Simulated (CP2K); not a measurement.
**[CH3BBrF2]− (SMILES FC(F)[BH2-]Br) at PM6**

What is the vertical electron affinity of [CH3BBrF2]− at PM6? 

Program for the calculation: CP2K 2026.2.

1 further run of the same task is left out (set aside as unsound or not needed).

## (1) The system as given

[CH3BBrF2]−: 8 atoms, total charge -1, spin state singlet. SMILES: `FC(F)[BH2-]Br`. The shape is that of a GFN2-xTB optimisation. This is one conformer, not always the lowest.

Bond lengths: F1–C2 1.383 Å, C2–F3 1.387 Å, C2–B4 1.638 Å, B4–Br5 2.018 Å, C2–H6 1.105 Å, B4–H7 1.201 Å, B4–H8 1.197 Å. Some angles: F1–C2–F3 103.2°, F1–C2–B4 115.2°, F3–C2–B4 112.3°, C2–B4–Br5 106.7°, F1–C2–H6 105.2°, F3–C2–H6 105.0°, B4–C2–H6 114.7°, C2–B4–H7 108.5°, C2–B4–H8 111.6°, Br5–B4–H7 107.6°.

## (2) Energy and gradient at PM6

mol.inp reads:

```
&GLOBAL
  PROJECT mol
  RUN_TYPE ENERGY_FORCE
  PRINT_LEVEL MEDIUM
&END GLOBAL

&FORCE_EVAL
  METHOD Quickstep
  &DFT
    CHARGE -1
    MULTIPLICITY 1
    ! Quickstep
    &QS
      METHOD PM6
      EPS_DEFAULT 1.0E-10
      &SE
        &COULOMB
          CUTOFF [angstrom] 50
          RC_RANGE [angstrom] 0
        &END COULOMB
        &EXCHANGE
          CUTOFF [angstrom] 50
          RC_RANGE [angstrom] 0
        &END EXCHANGE
      &END SE
    &END QS
    ! no periodic images
    &POISSON
      PERIODIC NONE
      POISSON_SOLVER ANALYTIC
    &END POISSON
    &SCF
      SCF_GUESS ATOMIC
      EPS_SCF 1.0E-06
      MAX_SCF 80
      ADDED_MOS 2
      &DIAGONALIZATION
        ALGORITHM STANDARD
      &END DIAGONALIZATION
      &MIXING
        METHOD DIRECT_P_MIXING
        ALPHA 0.4
      &END MIXING
    &END SCF
    ! extra output
    &PRINT
      &MOMENTS
        PERIODIC F
        REFERENCE COM
        MAX_MOMENT 1
      &END MOMENTS
      &MO ON
        ENERGIES T
        OCCUPATION_NUMBERS T
        NDIGITS 6
        &EACH
          QS_SCF 0
        &END EACH
        ADD_LAST NUMERIC
      &END MO
      &HIRSHFELD OFF
      &END HIRSHFELD
    &END PRINT
  &END DFT
  ! atoms, cell and kinds
  &SUBSYS
    ! vacuum box
    &CELL
      ABC [angstrom] 18.8 19 19.5
      PERIODIC NONE
    &END CELL
    &COORD
      F     -0.171750    -0.468620     1.789660
      C      0.487380    -0.126740     0.623230
      F      1.449700    -1.117920     0.499780
      B     -0.462210    -0.012580    -0.706960
      Br    -1.210470     1.861280    -0.727850
      H      1.052130     0.791330     0.868040
      H      0.229010    -0.139320    -1.680540
      H     -1.373790    -0.787430    -0.665360
    &END COORD
    &TOPOLOGY
      &CENTER_COORDINATES
      &END CENTER_COORDINATES
    &END TOPOLOGY
  &END SUBSYS
  ! extra output
  &PRINT
    &FORCES ON
    &END FORCES
  &END PRINT
&END FORCE_EVAL
```

Command:

```sh
$ OMP_NUM_THREADS=1 cp2k.psmp -i mol.inp -o mol.out
```

The program printed:

```text
CP2K| version string:                                       CP2K version 2026.2
[...]
 GLOBAL| Method name                                                        CP2K
[...]
 GLOBAL| Run type                                                   ENERGY_FORCE
[...]
                             - Atoms:                                          8
[...]
                             - Spherical basis functions:                     28
[...]
 Number of electrons:                                                         32
[...]
     1 P_Mix/Diag. 0.40E+00    0.0     0.65227543       -45.9661529573 -4.60E+01
[...]
    19 DIIS/Diag.  0.37E-06    0.0     0.00000069       -51.1900562063 -6.91E-12
  *** SCF run converged in    19 steps ***
  Core-core repulsion energy [eV]:                           2104.01866414071583
  Core Hamiltonian energy [eV]:                             -2303.39393991369207
  Two-electron integral energy [eV]:                        -2387.15398659211905
  Electronic energy [eV]:                                   -3496.97093320975137
  Total energy [eV]:                                        -1392.95226906903576
  Atomic reference energy [eV]:                              1384.62613358946533
  Heat of formation [kcal/mol]:                              -192.00526069405009
[...]
 SE_DIPOLE| Moment [Debye]         -0.14371083      -2.53193292      -0.52177900
 SE_DIPOLE| Derivative [a.u.]       0.00000000       0.00000000       0.00000000
 ENERGY| Total FORCE_EVAL ( QS ) energy [hartree]            -51.190056206327689
 FORCES| Atomic forces [hartree/bohr]
 FORCES|   Atom     x               y               z               |f|
 FORCES|      1  1.11847285E-02 -4.55421327E-03 -1.77254638E-02   2.14483351E-02
 FORCES|      2 -2.32977590E-03  9.52370800E-04 -2.15995018E-03   3.31666258E-03
 FORCES|      3 -1.87367537E-02  7.47903517E-03  6.18698167E-03   2.11016740E-02
 FORCES|      4  1.48588721E-02 -1.75724757E-02  1.35202693E-02   2.66903665E-02
 FORCES|      5 -2.94762147E-03  6.13246859E-03 -5.07551855E-04   6.82299437E-03
 FORCES|      6  9.96236008E-04  2.50720347E-03  5.85663443E-05   2.69851541E-03
 FORCES|      7 -2.73148945E-03  2.02582689E-03  1.22678243E-03   3.61524610E-03
 FORCES|      8 -2.94196129E-04  3.02978403E-03 -5.99633954E-04   3.10253179E-03
 FORCES| Sum     2.08166817E-16 -1.17961196E-15 -1.38777878E-16
 FORCES| Total atomic force                                       1.20585120E-15
[...]
```

It took 0.86 s on 1 thread of Intel Xeon 6975P-C (Granite Rapids), shared host; peak memory 0.19 GiB.

## (3) Doublet [CH3BBrF2]2−

job.inp reads:

```
&FORCE_EVAL
   METHOD QS
   &DFT
      CHARGE -2
      MULTIPLICITY 2
      UKS T
      &QS
         METHOD PM6
         EPS_DEFAULT 1.0E-10
         &SE
            &COULOMB
               CUTOFF [angstrom] 50
               RC_RANGE [angstrom] 0
            &END COULOMB
            &EXCHANGE
               CUTOFF [angstrom] 50
               RC_RANGE [angstrom] 0
            &END EXCHANGE
         &END SE
      &END QS
      # cluster boundary conditions
      &POISSON
         PERIODIC NONE
         POISSON_SOLVER ANALYTIC
      &END POISSON
      &SCF
         SCF_GUESS ATOMIC
         EPS_SCF 1.0E-06
         MAX_SCF 150
         ADDED_MOS 2
         &DIAGONALIZATION
            ALGORITHM STANDARD
         &END DIAGONALIZATION
         &MIXING
            METHOD DIRECT_P_MIXING
            ALPHA 0.4
         &END MIXING
      &END SCF
      &PRINT
         &MOMENTS
            PERIODIC F
            REFERENCE COM
            MAX_MOMENT 1
         &END MOMENTS
         &MO ON
            ENERGIES T
            OCCUPATION_NUMBERS T
            NDIGITS 6
            &EACH
               QS_SCF 0
            &END EACH
            ADD_LAST NUMERIC
         &END MO
         &HIRSHFELD OFF
         &END HIRSHFELD
      &END PRINT
   &END DFT
   # atoms, cell and kinds
   &SUBSYS
      &CELL
         ABC 18.8 19 19.5
         PERIODIC NONE
      &END CELL
      &COORD
         F     -0.171750    -0.468620     1.789660
         C      0.487380    -0.126740     0.623230
         F      1.449700    -1.117920     0.499780
         B     -0.462210    -0.012580    -0.706960
         Br    -1.210470     1.861280    -0.727850
         H      1.052130     0.791330     0.868040
         H      0.229010    -0.139320    -1.680540
         H     -1.373790    -0.787430    -0.665360
      &END COORD
      &TOPOLOGY
         &CENTER_COORDINATES
         &END CENTER_COORDINATES
      &END TOPOLOGY
   &END SUBSYS
   # extra output
   &PRINT
      &FORCES ON
      &END FORCES
   &END PRINT
&END FORCE_EVAL

&GLOBAL
   PROJECT job
   RUN_TYPE ENERGY_FORCE
   PRINT_LEVEL MEDIUM
&END GLOBAL
```

Command:

```sh
$ OMP_NUM_THREADS=1 cp2k.psmp -i job.inp > job.out 2>&1
```

The program printed:

```text
CP2K| version string:                                       CP2K version 2026.2
[...]
 GLOBAL| Method name                                                        CP2K
[...]
 GLOBAL| Run type                                                   ENERGY_FORCE
[...]
                             - Atoms:                                          8
[...]
                             - Spherical basis functions:                     28
[...]
 Number of electrons:                                                         17
[...]
     1 P_Mix/Diag. 0.40E+00    0.0     0.46802465       -45.2609800528 -4.53E+01
[...]
    19 DIIS/Diag.  0.82E-07    0.0     0.00000025       -51.0272151775 -2.90E-11
  *** SCF run converged in    19 steps ***
  Core-core repulsion energy [eV]:                           2104.01866414071583
  Core Hamiltonian energy [eV]:                             -2340.55651504853131
  Two-electron integral energy [eV]:                        -2303.96657683736657
  Electronic energy [eV]:                                   -3492.53980346721482
  Total energy [eV]:                                        -1388.52113932649854
  Atomic reference energy [eV]:                              1384.62613358946533
  Heat of formation [kcal/mol]:                               -89.82097322087562
[...]
 SE_DIPOLE| Moment [Debye]         -0.84895707      -3.00959077      -2.49044497
 SE_DIPOLE| Derivative [a.u.]       0.00000000       0.00000000       0.00000000
 ENERGY| Total FORCE_EVAL ( QS ) energy [hartree]            -51.027215177516936
 FORCES| Atomic forces [hartree/bohr]
 FORCES|   Atom     x               y               z               |f|
 FORCES|      1  1.05778707E-02 -8.93534849E-03 -3.61937654E-03   1.43119421E-02
 FORCES|      2 -2.95696505E-02  1.51226226E-02 -3.72337760E-02   4.98940079E-02
 FORCES|      3  1.73695196E-03 -8.12172653E-03  1.23956307E-02   1.49208279E-02
 FORCES|      4  2.36987365E-02 -1.80137938E-02  2.56973019E-02   3.93252871E-02
 FORCES|      5 -8.76680642E-03  2.03566459E-02 -2.07916048E-03   2.22614653E-02
 FORCES|      6  1.27712351E-03 -2.68479613E-06  1.31873766E-03   1.83578884E-03
 FORCES|      7 -4.46179225E-03 -2.39702536E-03  5.18139526E-03   7.24570063E-03
 FORCES|      8  5.50756651E-03  1.99131044E-03 -1.66075251E-03   6.08742186E-03
 FORCES| Sum    -1.11022302E-15  6.93889390E-17 -1.19348975E-15
 FORCES| Total atomic force                                       1.63151089E-15
[...]
```

Wall time 0.9 s (1 thread of Intel Xeon 6975P-C (Granite Rapids), shared host); peak memory 0.19 GiB.

## (4) Results

Level: PM6.

| quantity | value |
| --- | --- |
| singlet [CH3BBrF2]−: total energy | -51.19006 Eh |
| singlet [CH3BBrF2]−: HOMO energy | -5.21 eV |
| singlet [CH3BBrF2]−: LUMO energy | 4.72 eV |
| singlet [CH3BBrF2]−: HOMO–LUMO gap | 9.93 eV |
| singlet [CH3BBrF2]−: heat of formation at this unrelaxed shape | -192.0 kcal/mol |
| singlet [CH3BBrF2]−: largest force on an atom | 1.372 eV/Å |
| doublet [CH3BBrF2]2−: total energy | -51.02722 Eh |
| doublet [CH3BBrF2]2−: HOMO energy (highest over α and β) | 4.16 eV |
| doublet [CH3BBrF2]2−: LUMO energy (lowest over α and β) | 11.63 eV |
| doublet [CH3BBrF2]2−: heat of formation at this unrelaxed shape | -89.8 kcal/mol |
| doublet [CH3BBrF2]2−: largest force on an atom | 2.566 eV/Å |
| vertical electron affinity (to the doublet dianion) | -4.431 eV |

In words: The dianion lies 4.43 eV (428 kJ/mol) above the anion: the electron isn't bound at this level. The largest force (singlet [CH3BBrF2]−) is 1.37 eV/Å: the shape isn't a stationary point for this species at this level. The HOMO (doublet [CH3BBrF2]2−) lies at positive energy, 4.16 eV: the electron is unbound at this level or held by a compact basis; values depend on the basis.
